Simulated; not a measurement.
# Ta3F: one candidate structure, part 2 of 4

Aim: relax Ta3F from this start, Ni3Sn (D0_19) type (P6_3/mmc, No. 194), and see where it ends.

DFT PBE, scalar-relativistic, plane waves, PAW.

### Step 4. The relaxation

input.yaml

```yaml
crystal:
  lattice:
    - [5.7872747556, 0.0, 0.0]
    - [-2.8936373778, 5.011926957, 0.0]
    - [0.0, 0.0, 4.7109278701]
  atoms:
    - { symbol: Ta, position: [0.8379564785, 0.6759129571, 0.25] }
    - { symbol: Ta, position: [0.1620435215, 0.8379564785, 0.75] }
    - { symbol: Ta, position: [0.3240870429, 0.1620435215, 0.25] }
    - { symbol: Ta, position: [0.1620435215, 0.3240870429, 0.75] }
    - { symbol: Ta, position: [0.8379564785, 0.1620435215, 0.25] }
    - { symbol: Ta, position: [0.6759129571, 0.8379564785, 0.75] }
    - { symbol: F, position: [0.3333333333, 0.6666666667, 0.25] }
    - { symbol: F, position: [0.6666666667, 0.3333333333, 0.75] }
basis:
  ecutwfc: 420
kpoints:
  mp_grid: { grid: [6, 6, 8] }
hamiltonian:
  xc: pbe
scf:
  occupations: { method: gaussian, width: 0.1 }
output:
  forces: true
  stress: true
  eigenvalues: true
relax:
  adjacent_minimum: "off"
  f_tol: 0.01
  max_steps: 80
  cell: { stress_tol: 0.05 }
```

On the command line:

```bash
$ dft run input.yaml --threads 1 --pin off --max-ram 2560MiB --backend cpu --events-out ev --progress --plain --runs-dir out
```

Standard output:

```text
Warning: RAYON_NUM_THREADS=1 ignored (pool sized by the plan → 1); use --threads N
Engine: dft, aarch64-unknown-linux-gnu
Pseudopotentials: kind: paw
Pseudopotential: Ta, paw, valence charge 13, recommended cutoff 420 eV (normal), Ta.paw
Pseudopotential: F, paw, valence charge 7, recommended cutoff 420 eV (normal), F.paw
Functional definition: PBE
  parameter kappa = 0.804
  parameter beta = 0.06672455060314922
  exchange = pbe_x(kappa = kappa, mu = beta*pi^2/3)
  correlation = pbe_c(beta = beta)
Crystal: 8 atoms, lattice volume = 136.642 Å³
Basis set: ecut = 420 eV, 2691 PW (Γ), exchange–correlation on 80×80×64 points (8 copies of the dense FFT grid, shifted against one another)
Bands: 56, of which v1, the nominal top of the filled ones, is band 46 counted from 1 (45 counted from 0)
Symmetry: 24 space group operations
Space group: P63/mmc (ITA 194), of the structure as read, at distance tolerance 5.2e-5 Å
k-points: 35 of 288
Non-local potential: Ta, projectors of the file, l = 0: 3, l = 1: 2, l = 2: 2, l = 3: 1
Non-local potential: F, projectors of the file, l = 0: 2, l = 1: 2, l = 2: 1
PAW form: soft (Blöchl's): semilocal exchange-correlation on the pseudo side does not see the compensation charge
PAW one-centre angular grid: Ta, 590 points (default); XC on 64 Gauss nodes
PAW one-centre angular grid: F, 110 points (default); XC on 64 Gauss nodes
Initial density: superposition of atomic densities (neutral atoms: chi_scale 0, normalization atom), corrected by the library's trained network
Initial wavefunctions: pseudopotential atomic-orbital guess
Functional: x = pbe(κ = 0.804, μ = 0.2195149727645171), c = pbe(β = 0.06672455060314922)
SCF iter   1: F=—  HF=-61202.496271 eV  |F-HF|=—  |Δ(HF+E_count)|=         —  Δρ=1.16e-2  dr2=1.36e-1  ethr=1.77e-3  ⟨swp⟩=5.8  Hψ=7697  notcnv=0
preconditioner: auto → Kerker (q_TF=auto, 2.554 Å⁻¹)  [metal: Δε(μ)=0.005 eV  Ē_g=4.695 eV  σ=0.100 eV  W_gap=0.03  n_scr=44 (ndim 8)  ℏωp=20.1 eV  f_vac=0.000  D(μ)=5.56/eV (n_scr^D=46)]
SCF iter   2: F=—  HF=-61202.471734 eV  |F-HF|=—  |Δ(HF+E_count)|=   2.45e-2  Δρ=4.84e-3  dr2=3.05e-2  ethr=1.48e-4  ⟨swp⟩=2.0  Hψ=2734  notcnv=0  defer=1
SCF iter   3: F=—  HF=-61202.465547 eV  |F-HF|=—  |Δ(HF+E_count)|=   6.19e-3  Δρ=1.13e-3  dr2=2.50e-3  ethr=3.31e-5  ⟨swp⟩=2.1  Hψ=2481  notcnv=0  defer=1
SCF iter   4: F=—  HF=-61202.465211 eV  |F-HF|=—  |Δ(HF+E_count)|=   3.35e-4  Δρ=2.50e-4  dr2=1.35e-4  ethr=2.72e-6  ⟨swp⟩=2.0  Hψ=2523  notcnv=0  defer=1
SCF iter   5: F=—  HF=-61202.465199 eV  |F-HF|=—  |Δ(HF+E_count)|=   1.24e-5  Δρ=4.85e-5  dr2=5.05e-6  ethr=1.47e-7  ⟨swp⟩=2.2  Hψ=2340  notcnv=0  defer=1
SCF iter   6: F=—  HF=-61202.465344 eV  |F-HF|=—  |Δ(HF+E_count)|=   1.45e-4  Δρ=1.11e-5  dr2=1.92e-7  ethr=5.49e-9  ⟨swp⟩=2.0  Hψ=2423  notcnv=0  defer=4
SCF iter   7: F=-61202.465344 eV  HF=-61202.465344 eV  |F-HF|=8.37e-10  |Δ(HF+E_count)|=  9.46e-10  Δρ=1.97e-6  dr2=3.85e-9  ethr=1.09e-10  ⟨swp⟩=10.0  Hψ=7536  notcnv=0
SCF 1 converged in 7 iterations: F = -61202.465344 eV  dr2 = 3.85e-9
relax step   1: F+E_penalty+E_count = -61202.46534398 eV  Δ(F+E_penalty+E_count) = +0.000e0 eV  max|allowed force component| = 9.329e-2 eV/Å  Δτ_max = 0.0000 Å  P = +0.315 GPa  Ω = 136.642 Å³  (7 SCF iters, dr2 threshold 1.00e-7 eV, accepted)
Crystal: 8 atoms, lattice volume = 136.855 Å³
Basis set: ecut = 420 eV, 2681 PW (Γ), exchange–correlation on 80×80×64 points (8 copies of the dense FFT grid, shifted against one another)
Initial density: handed on by an earlier stage of this run
Initial wavefunctions: those handed on with the density
iter 1 solved again at ethr=2.75e-4 eV; its pass at ethr=3.10e-3 eV (dr2=2.53e-1 eV) is discarded
SCF iter   1: F=—  HF=-61202.516430 eV  |F-HF|=—  |Δ(HF+E_count)|=         —  Δρ=7.95e-3  dr2=2.54e-1  ethr=2.75e-4  ⟨swp⟩=1.0  Hψ=9057  notcnv=0
preconditioner: auto → Kerker (q_TF=auto, 2.554 Å⁻¹)  [metal: Δε(μ)=0.011 eV  Ē_g=4.700 eV  σ=0.100 eV  W_gap=0.06  n_scr=44 (ndim 8)  ℏωp=20.1 eV  f_vac=0.000  D(μ)=4.61/eV (n_scr^D=26)]
SCF iter   2: F=—  HF=-61202.480541 eV  |F-HF|=—  |Δ(HF+E_count)|=   3.59e-2  Δρ=3.95e-3  dr2=7.07e-2  ethr=2.75e-4  ⟨swp⟩=1.2  Hψ=1969  notcnv=0
SCF iter   3: F=—  HF=-61202.465619 eV  |F-HF|=—  |Δ(HF+E_count)|=   1.49e-2  Δρ=5.14e-4  dr2=6.93e-4  ethr=7.68e-5  ⟨swp⟩=2.0  Hψ=2471  notcnv=0
SCF iter   4: F=—  HF=-61202.465662 eV  |F-HF|=—  |Δ(HF+E_count)|=   4.28e-5  Δρ=2.41e-4  dr2=7.17e-5  ethr=7.53e-7  ⟨swp⟩=2.0  Hψ=2631  notcnv=0
SCF iter   5: F=—  HF=-61202.465652 eV  |F-HF|=—  |Δ(HF+E_count)|=   1.01e-5  Δρ=5.02e-5  dr2=5.50e-6  ethr=7.79e-8  ⟨swp⟩=2.0  Hψ=2671  notcnv=0
SCF iter   6: F=-61202.465651 eV  HF=-61202.465651 eV  |F-HF|=2.88e-7  |Δ(HF+E_count)|=   6.10e-7  Δρ=1.06e-5  dr2=3.93e-7  ethr=8.70e-10  ⟨swp⟩=8.0  Hψ=8601  notcnv=0
SCF 2 converged in 6 iterations: F = -61202.465651 eV  dr2 = 3.93e-7
relax step   2: F+E_penalty+E_count = -61202.46565075 eV  Δ(F+E_penalty+E_count) = -3.068e-4 eV  max|allowed force component| = 2.307e-1 eV/Å  Δτ_max = 0.0173 Å  P = -0.779 GPa  Ω = 136.855 Å³  energy of the carried Pulay correction = -3.081e-4 eV  (6 SCF iters, dr2 threshold 8.00e-7 eV, accepted)
Crystal: 8 atoms, lattice volume = 136.582 Å³
Basis set: ecut = 420 eV, 2667 PW (Γ), exchange–correlation on 80×80×64 points (8 copies of the dense FFT grid, shifted against one another)
iter 1 solved again at ethr=1.11e-4 eV; its pass at ethr=3.10e-3 eV (dr2=1.02e-1 eV) is discarded
SCF iter   1: F=—  HF=-61202.495114 eV  |F-HF|=—  |Δ(HF+E_count)|=         —  Δρ=4.82e-3  dr2=1.03e-1  ethr=1.11e-4  ⟨swp⟩=1.1  Hψ=8636  notcnv=0
preconditioner: auto → Kerker (q_TF=auto, 2.554 Å⁻¹)  [metal: Δε(μ)=0.014 eV  Ē_g=4.712 eV  σ=0.100 eV  W_gap=0.08  n_scr=44 (ndim 8)  ℏωp=20.1 eV  f_vac=0.000  D(μ)=5.41/eV (n_scr^D=46)]
SCF iter   2: F=—  HF=-61202.481769 eV  |F-HF|=—  |Δ(HF+E_count)|=   1.33e-2  Δρ=2.29e-3  dr2=2.75e-2  ethr=1.11e-4  ⟨swp⟩=1.3  Hψ=1970  notcnv=0
SCF iter   3: F=—  HF=-61202.476369 eV  |F-HF|=—  |Δ(HF+E_count)|=   5.40e-3  Δρ=3.19e-4  dr2=4.09e-4  ethr=2.99e-5  ⟨swp⟩=2.0  Hψ=2470  notcnv=0
SCF iter   4: F=—  HF=-61202.476456 eV  |F-HF|=—  |Δ(HF+E_count)|=   8.76e-5  Δρ=1.54e-4  dr2=3.24e-5  ethr=4.44e-7  ⟨swp⟩=2.0  Hψ=2562  notcnv=0
SCF iter   5: F=—  HF=-61202.476450 eV  |F-HF|=—  |Δ(HF+E_count)|=   6.24e-6  Δρ=3.36e-5  dr2=2.92e-6  ethr=3.53e-8  ⟨swp⟩=2.0  Hψ=2692  notcnv=0
SCF iter   6: F=-61202.476449 eV  HF=-61202.476450 eV  |F-HF|=1.39e-7  |Δ(HF+E_count)|=   4.10e-7  Δρ=7.46e-6  dr2=1.88e-7  ethr=8.70e-10  ⟨swp⟩=7.0  Hψ=8000  notcnv=0
SCF 3 converged in 6 iterations: F = -61202.476449 eV  dr2 = 1.88e-7
relax step   3: F+E_penalty+E_count = -61202.47644937 eV  Δ(F+E_penalty+E_count) = -1.080e-2 eV  max|allowed force component| = 6.513e-3 eV/Å  Δτ_max = 0.0117 Å  P = +0.012 GPa  Ω = 136.582 Å³  energy of the carried Pulay correction = +8.759e-5 eV  (6 SCF iters, dr2 threshold 8.00e-7 eV, accepted)
[... 11 lines left out ...]
relax step   4: F+E_penalty+E_count = -61202.47641214 eV  Δ(F+E_penalty+E_count) = +3.723e-5 eV  max|allowed force component| = 4.146e-4 eV/Å  Δτ_max = 0.0005 Å  P = -0.028 GPa  Ω = 136.632 Å³  energy of the carried Pulay correction = +1.476e-5 eV  (6 SCF iters, dr2 threshold 1.81e-8 eV, accepted)
[... 17 lines left out ...]
relax step   5: F+E_penalty+E_count = -61202.47675966 eV  Δ(F+E_penalty+E_count) = -3.475e-4 eV  max|allowed force component| = 3.620e-4 eV/Å  Δτ_max = 0.0000 Å  P = -0.026 GPa  Ω = 136.632 Å³  stress off target by 5.22e-2 GPa  SCF on the basis re-selected at this cell (its energy is not comparable with the rows above)  (9 SCF iters)
[... 12 lines left out ...]
relax step   6: F+E_penalty+E_count = -61202.47684376 eV  Δ(F+E_penalty+E_count) = -8.410e-5 eV  max|allowed force component| = 9.851e-7 eV/Å  Δτ_max = 0.0001 Å  P = +0.016 GPa  Ω = 136.586 Å³  energy of the carried Pulay correction = +6.613e-5 eV  (6 SCF iters, dr2 threshold 6.80e-9 eV, accepted)
iter 1 solved again at ethr=1.94e-8 eV; its pass at ethr=3.10e-3 eV (dr2=1.78e-5 eV) is discarded
SCF iter   1: F=—  HF=-61202.476617 eV  |F-HF|=—  |Δ(HF+E_count)|=         —  Δρ=3.47e-6  dr2=2.70e-9  ethr=1.94e-8  ⟨swp⟩=4.2  Hψ=13873  notcnv=0
preconditioner: auto → Kerker (q_TF=auto, 2.554 Å⁻¹)  [metal: Δε(μ)=0.033 eV  Ē_g=4.719 eV  σ=0.100 eV  W_gap=0.18  n_scr=44 (ndim 8)  ℏωp=20.1 eV  f_vac=0.000  D(μ)=5.15/eV (n_scr^D=44)]
SCF iter   2: F=—  HF=-61202.476788 eV  |F-HF|=—  |Δ(HF+E_count)|=   1.71e-4  Δρ=1.63e-6  dr2=5.71e-10  ethr=2.94e-12  ⟨swp⟩=3.0  Hψ=4230  notcnv=0
SCF iter   3: F=—  HF=-61202.476788 eV  |F-HF|=—  |Δ(HF+E_count)|=   1.03e-9  Δρ=6.96e-7  dr2=1.13e-10  ethr=1.00e-12  ⟨swp⟩=1.3  Hψ=1988  notcnv=0
iter 4 did not close the SCF: its close was put off for the readings that it lacked (scf_convergence_deferred on its scf_iter line)
SCF iter   4: F=-61202.476788 eV  HF=-61202.476788 eV  |F-HF|=2.18e-11  |Δ(HF+E_count)|=  2.40e-10  Δρ=4.84e-8  dr2=3.67e-12  ethr=1.00e-12  ⟨swp⟩=1.0  Hψ=1960  notcnv=0
iter 5 did not close the SCF: its close was put off for the readings that it lacked (scf_convergence_deferred on its scf_iter line)
SCF iter   5: F=-61202.476788 eV  HF=-61202.476788 eV  |F-HF|=3.64e-11  |Δ(HF+E_count)|=  7.28e-12  Δρ=1.17e-8  dr2=1.78e-13  ethr=1.00e-12  ⟨swp⟩=1.0  Hψ=1960  notcnv=0
iter 6 did not close the SCF: its close was put off for the readings that it lacked (scf_convergence_deferred on its scf_iter line)
SCF iter   6: F=-61202.476788 eV  HF=-61202.476788 eV  |F-HF|=1.46e-11  |Δ(HF+E_count)|=    0.00e0  Δρ=4.62e-9  dr2=2.73e-14  ethr=1.00e-12  ⟨swp⟩=1.0  Hψ=1960  notcnv=0
iter 7 did not close the SCF: its close was put off for the readings that it lacked (scf_convergence_deferred on its scf_iter line)
SCF iter   7: F=-61202.476788 eV  HF=-61202.476788 eV  |F-HF|=0.00e0  |Δ(HF+E_count)|=  2.18e-11  Δρ=1.77e-9  dr2=1.93e-15  ethr=1.00e-12  ⟨swp⟩=1.0  Hψ=1960  notcnv=0
SCF iter   8: F=-61202.476788 eV  HF=-61202.476788 eV  |F-HF|=4.37e-11  |Δ(HF+E_count)|=  2.18e-11  Δρ=6.60e-10  dr2=2.86e-16  ethr=1.00e-12  ⟨swp⟩=1.2  Hψ=4155  notcnv=0
the search or the solves at the SCF's close seem to have found levels that the self-consistency loop had missed (the run counts 1). By its estimate they hold under 1e-12 electrons; where the run keeps them, the occupations were computed again with them
SCF 7 converged in 8 iterations: F = -61202.476788 eV  dr2 = 2.86e-16
relax step   7: F+E_penalty+E_count = -61202.47678785 eV  Δ(F+E_penalty+E_count) = +5.591e-5 eV  max|allowed force component| = 4.313e-6 eV/Å  Δτ_max = 0.0000 Å  P = +0.015 GPa  Ω = 136.586 Å³  stress off target by 1.72e-2 GPa  SCF on the basis re-selected at this cell (its energy is not comparable with the rows above)  (8 SCF iters)
basis re-selected at this cell: Δ(F+E_penalty+E_count) = +5.591e-5 eV, ΔP = -0.001 GPa vs the last step (what re-selecting the basis moved, of the pressure what is left beyond the Pulay correction that the steps carried, after the strain that the cell walked since its last selection, with what the two solves' SCF thresholds leave and, on support functions, any second-order correction that the steps lacked; it is no measure of the basis error at this ecutwfc). This SCF's stress stands 1.72e-2 GPa from its target on what of the cell is left free (relax.cell.stress_tol is 5.00e-2 GPa) and its largest allowed force component is 4.31e-6 eV/Å (relax.f_tol is 1.00e-2 eV/Å): within both
SCF converged after 8 iterations
Free energy (F): -61202.476788 eV
Harris-Foulkes:  -61202.476788 eV  (|F-HF|=4.37e-11)
Internal energy: -61202.451061 eV  (E = F + TS)
E sigma→0 (E₀):  -61202.463924 eV
Entropy (-TS):   -0.025727 eV (-3.216 meV/atom)
Fermi energy:    15.723206 eV
--- Per-component energies (eV) ---
  E_band       = -817.434785
  E_kinetic    = 2598.070025
  E_local      = -4714.049559  (includes V_loc(G=0)·N_el)
  E_nonlocal   = 238.641044
  E_hartree    = 1642.646265
  E_xc         = -1464.069448
  E_vxc        = -1420.702166  (∫ρ·V_xc dr)
  E_paw        = -50777.380211  (= ΣΔE_a)
  E_vpaw       = -804.691592  (= ΣTr[D̂ρ^β])
  E_aug_tail   = 0.004933  (compensation charges beyond the density's cutoff)
  E_ewald      = -8726.314110
  E_smearing   = -0.025727  (= −TS)
  E_closure    = 0.000000  (closes the sum)
  Σ components = -61202.476788   (vs F -61202.476788, Δ=0.00e0)
--- Forces (eV/Å), atoms counted from 1 ---
  atom   1  Ta    -0.00000000     0.00000431     0.00000000
  atom   2  Ta    -0.00000373     0.00000216     0.00000000
  atom   3  Ta    -0.00000373    -0.00000216     0.00000000
  atom   4  Ta    -0.00000000    -0.00000431     0.00000000
  atom   5  Ta     0.00000373    -0.00000216     0.00000000
  atom   6  Ta     0.00000373     0.00000216     0.00000000
  atom   7  F      0.00000000     0.00000000     0.00000000
  atom   8  F      0.00000000    -0.00000000     0.00000000
  max |Σ_I F_I| component: 1.73e-17 eV/Å
--- Stress (GPa, compression-positive) ---
        0.017207       0.000000       0.000000
        0.000000       0.017207       0.000000
        0.000000       0.000000       0.011181
  P = ⅓ Tr σ = 0.0152 GPa (0.152 kbar)
--- Band table (eV; the first three rows and the last of 35) ---
  k-point 0: bands = ["-51.9751", "-51.8831", "-51.8776", "-51.8776", "-51.8325", "-51.8325", "-19.1147", "-18.9728", "-18.8909", "-18.7447", "-18.7447", "-18.6765", "-18.6765", "-18.5993", "-18.5993", "-18.3540", "-18.1356", "-18.1356", "-18.0615", "-18.0058", "-17.9860", "-17.9860", "-17.9829", "-17.9829", "-8.1995", "-8.1692", "8.9628", "9.5039", "9.6967", "9.6967", "9.8578", "9.8578", "9.9391", "11.7920", "12.6384", "12.7030", "12.9795", "12.9795", "13.0417", "13.0417", "14.0560", "14.0560", "14.1291", "15.8535", "15.9192", "15.9192", "15.9448", "16.7965", "16.7965", "17.4212", "17.4212", "17.4580", "18.8926", "18.8926", "18.9729", "18.9773"]
  k-point 1: bands = ["-51.9716", "-51.8867", "-51.8759", "-51.8759", "-51.8342", "-51.8342", "-19.1110", "-18.9933", "-18.8437", "-18.7980", "-18.7980", "-18.7008", "-18.7008", "-18.5237", "-18.5237", "-18.3432", "-18.1322", "-18.1322", "-18.0730", "-18.0397", "-17.9870", "-17.9870", "-17.9812", "-17.9812", "-8.1969", "-8.1696", "8.8799", "9.5163", "9.7077", "9.7077", "9.8860", "9.8860", "10.1806", "11.6308", "12.6678", "12.7159", "12.7159", "12.7728", "13.0996", "13.0996", "14.3471", "14.3522", "14.3522", "15.4066", "15.4246", "15.4246", "16.0942", "16.9026", "16.9026", "17.7863", "17.8311", "17.8311", "18.5520", "18.7306", "18.7306", "18.7749"]
  k-point 2: bands = ["-51.9617", "-51.8967", "-51.8710", "-51.8710", "-51.8391", "-51.8391", "-19.1006", "-19.0206", "-18.8593", "-18.8593", "-18.7595", "-18.7595", "-18.7399", "-18.3996", "-18.3996", "-18.3123", "-18.1352", "-18.1301", "-18.1301", "-18.1055", "-17.9892", "-17.9892", "-17.9800", "-17.9800", "-8.1905", "-8.1708", "8.8035", "9.4879", "9.7447", "9.7447", "9.9411", "9.9411", "10.6914", "11.3984", "12.4084", "12.4084", "12.7615", "12.9716", "13.2262", "13.2262", "14.6231", "14.6245", "14.6245", "14.6514", "14.6514", "14.6883", "16.5366", "17.3581", "17.3581", "17.7824", "18.0804", "18.2439", "18.2439", "18.5251", "18.5251", "18.7634"]
  k-point 34: bands = ["-51.9033", "-51.9033", "-51.8813", "-51.8813", "-51.8551", "-51.8551", "-18.8221", "-18.8221", "-18.7995", "-18.7995", "-18.7833", "-18.7833", "-18.3957", "-18.3957", "-18.3752", "-18.3752", "-18.2821", "-18.2821", "-18.2154", "-18.2154", "-18.1192", "-18.1192", "-18.0810", "-18.0810", "-8.1578", "-8.1578", "9.0476", "9.0476", "9.4580", "9.4580", "9.8281", "9.8281", "11.9302", "11.9302", "13.6799", "13.6799", "13.8071", "13.8071", "14.4009", "14.4009", "14.4091", "14.4091", "15.1496", "15.1496", "15.3657", "15.3657", "15.7405", "15.7405", "16.5014", "16.5014", "16.8935", "16.8935", "17.0894", "17.0894", "18.0255", "18.0255"]
--- Relaxed structure (5 steps of the walk, 5 accepted, 2 SCFs on fresh bases) ---
  F+E_penalty+E_count = -61202.47678785 eV   max|allowed force component| = 4.313e-6 eV/Å   (the final SCF, on the basis selected at the relaxed cell)
  cell:  # Å, volume = 136.5862 Å³
    - [5.750738049937308, 0.0, 0.0]
    - [-2.875369024968654, 4.980285241755492, 0.0]
    - [0.0, 0.0, 4.769018638748622]
  atoms:
    - { symbol: Ta, position: [0.837434450926781, 0.6748689018535622, 0.24999999999999997] }
    - { symbol: Ta, position: [0.1625655490732189, 0.8374344509267814, 0.75] }
    - { symbol: Ta, position: [0.3251310981464377, 0.16256554907321885, 0.24999999999999997] }
    - { symbol: Ta, position: [0.16256554907321885, 0.3251310981464377, 0.75] }
    - { symbol: Ta, position: [0.8374344509267813, 0.16256554907321885, 0.24999999999999997] }
    - { symbol: Ta, position: [0.6748689018535625, 0.8374344509267814, 0.75] }
    - { symbol: F, position: [0.3333333333333333, 0.6666666666666667, 0.24999999999999997] }
    - { symbol: F, position: [0.6666666666666667, 0.33333333333333337, 0.75] }
```

It took 2.3 min on 1 thread of Arm Neoverse V1, shared host; peak memory 0.5 GiB.

Step by step:

| step | E - E(step 1) (eV/cell) | largest force component (eV/Å) | pressure (GPa) | volume (Å³) |
| --- | --- | --- | --- | --- |
| 1 | 0.0000 | 0.0933 | 0.32 | 136.64 |
| 2 | -0.0003 | 0.2307 | -0.78 | 136.85 |
| 3 | -0.0111 | 0.0065 | 0.01 | 136.58 |
| 4 | -0.0111 | 0.0004 | -0.03 | 136.63 |
| 5 | -0.0114 | 0.0004 | -0.03 | 136.63 |
| 6 | -0.0115 | 0.0000 | 0.02 | 136.59 |
| 7 | -0.0114 | 0.0000 | 0.02 | 136.59 |

Step 1 is the start. Steps 5, 7 each repeat the geometry before them on a plane-wave basis chosen anew, so the energy can jump there without any move.

|  | before | after | change |
| --- | --- | --- | --- |
| a (Å) | 5.787 | 5.751 | -0.6 % |
| b (Å) | 5.787 | 5.751 | -0.6 % |
| c (Å) | 4.711 | 4.769 | +1.2 % |
| volume (Å³/atom) | 17.08 | 17.07 | 0.0 % |
| shortest distance (Å) | 2.813 | 2.805 | -0.3 % |
| space group (0.01 Å) | P6_3/mmc | P6_3/mmc | same |

The run keeps the 24 symmetry operations of the start, so it could not have lowered the symmetry.

### Step 5. Changing settings: dr2_threshold 1.0e-09, preconditioner local_kerker

input.yaml, as its differences from that of step 4:

```diff
@@ -22,6 +22,8 @@
   occupations: { method: gaussian, width: 0.1 }
+  convergence: { dr2_threshold: 1.0e-09 }
+  mixing: { preconditioner: local_kerker }
 output:
   forces: true
+  eigenvalues: true
   stress: true
-  eigenvalues: true
 relax:
```

On the command line:

```bash
$ dft run input.yaml --threads 1 --pin off --max-ram 2560MiB --backend cpu --events-out ev --progress --plain --runs-dir out
```

Standard output (excerpt; [...] marks lines left out):

```text
Warning: relax.cell: scf.convergence.dr2_threshold = 1e-9 eV is looser than the 8e-10 eV advised for a relaxation that steers and ends on the stress (1e-10 eV for each atom of the cell: 8). What an SCF threshold leaves in a stress goes as its square root, and in the free energy as the [...]
Warning: RAYON_NUM_THREADS=1 ignored (pool sized by the plan → 1); use --threads N
[...]
[... 3 set-up lines as earlier in the session ...]
[...]
    - [-2.8755014894408606, 4.980514676951552, 0.0]
    - [0.0, 0.0, 4.7689038373689066]
  atoms:
    - { symbol: Ta, position: [0.8374355430961047, 0.6748710861922094, 0.25] }
    - { symbol: Ta, position: [0.16256445690389532, 0.8374355430961048, 0.75] }
    - { symbol: Ta, position: [0.32512891380779063, 0.16256445690389532, 0.25] }
    - { symbol: Ta, position: [0.16256445690389532, 0.32512891380779063, 0.75] }
    - { symbol: Ta, position: [0.8374355430961048, 0.16256445690389532, 0.25] }
    - { symbol: Ta, position: [0.6748710861922095, 0.8374355430961048, 0.75] }
    - { symbol: F, position: [0.33333333333333337, 0.6666666666666669, 0.25] }
    - { symbol: F, position: [0.6666666666666667, 0.33333333333333337, 0.75] }
```

It took 2.2 min on 1 thread of Arm Neoverse V1, shared host; peak memory 0.49 GiB.

| run | ending | energy change | pressure (GPa) | gap (eV) | force (eV/Å) | cycles | time |
| --- | --- | --- | --- | --- | --- | --- | --- |
| step 4 | converged | 0 | 0.0 | 0.00 | 0.00 | - | 2.3 min |
| variant | converged | 0.0 meV/atom | 0.0 | 0.00 | 0.00 | - | 2.2 min |

The changed convergence setting and mixing doesn't alter the result here (within 0.5 meV/atom).

(Part 2 of 4 ends here.)
